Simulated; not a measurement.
# C2H5AlS: two torsions

The runs use an electronic-structure code; RKS SPW92 (LDA)/def2-SVP.

## 1. The starting structure

SMILES `C=[CH][AlH][SH]`, 9 atoms, charge 0, spin multiplicity 1.

Atoms are counted from 1 here; the program's logs count them from 0.

Bond lengths: C1–C2 1.353 Å, C1–H5 1.106 Å, C1–H6 1.106 Å, C2–Al3 1.951 Å, C2–H7 1.108 Å, Al3–S4 2.208 Å, Al3–H8 1.597 Å, S4–H9 1.362 Å. Angles: C2–C1–H5 122.8°, C2–C1–H6 122.1°, H5–C1–H6 115.1°, C1–C2–Al3 122.3°, C1–C2–H7 116.6°, Al3–C2–H7 121.0°, C2–Al3–S4 115.8°, C2–Al3–H8 125.2°, S4–Al3–H8 119.0°, Al3–S4–H9 93.3°.

Geometry (Å):

```mol
C2H5AlS
  3D, bonds by distance, orders not assigned

  9  8  0  0  0  0  0  0  0  0999 V2000
    0.1040    1.0166   -1.4200 C   0  0
    0.8068    0.0412   -0.7992 C   0  0
    0.1942   -0.7946    0.8536 Al  0  0
   -1.7220   -0.0462    1.6552 S   0  0
    0.4442    1.4962   -2.3573 H   0  0
   -0.8573    1.3925   -1.0226 H   0  0
    1.7584   -0.2662   -1.2762 H   0  0
    0.9660   -1.9497    1.6417 H   0  0
   -1.6944   -0.8897    2.7249 H   0  0
  1  2  8  0
  1  5  8  0
  1  6  8  0
  2  3  8  0
  2  7  8  0
  3  4  8  0
  3  8  8  0
  4  9  8  0
M  END
```

This geometry comes from a loose relaxation at PBE in a small basis, which is not shown.

## 3. Setting up the map

First coordinate, dihedral C1–C2–Al3–S4: 15 values from −180 to 156 °, periodic. Second coordinate, dihedral H5–C1–C2–Al3: 15 values from −180 to 156 °, periodic.

Relaxed at each point: all other coordinates. Energies count from the relaxed molecule at the same level. Points are written as (first, second).

(The set-up runs are not shown.)

## 4. Point (−12°, −180°)

Contents of input.yaml:

```yaml
crystal:
  periodic: [false, false, false]
  atoms:
    - { symbol: C, position_ang: [0.064309, 0.949902, -1.396396] }
    - { symbol: C, position_ang: [0.864546, 0.074871, -0.762595] }
    - { symbol: Al, position_ang: [0.195728, -0.833238, 0.806026] }
    - { symbol: S, position_ang: [-1.66564, 0.014686, 1.574273] }
    - { symbol: H, position_ang: [0.383026, 1.505634, -2.30131] }
    - { symbol: H, position_ang: [-0.867846, 1.325763, -0.92454] }
    - { symbol: H, position_ang: [1.773328, -0.254258, -1.306654] }
    - { symbol: H, position_ang: [0.944143, -1.95248, 1.666205] }
    - { symbol: H, position_ang: [-1.691583, -0.830879, 2.645001] }
basis:
  gaussian: { orbitals: def2-SVP }
hamiltonian:
  xc: lda
output:
  forces: true
relax:
  f_tol: 0.02
  max_steps: 50
  escape_saddle: false
  constraints: [{ sites: [0, 1, 2, 3] }, { sites: [4, 0, 1, 2] }]
scf:
  lower_state_search: "off"
```

The run is started by

```bash
$ dft run input.yaml --threads 1 --pin off --max-ram 2560MiB --backend cpu --events-out ev --progress --plain --runs-dir out
```

Q: Estimate wall time and peak memory on 1 thread of Arm Neoverse V2, shared host.

About 6.2 s, with a peak of 0.11 GiB.
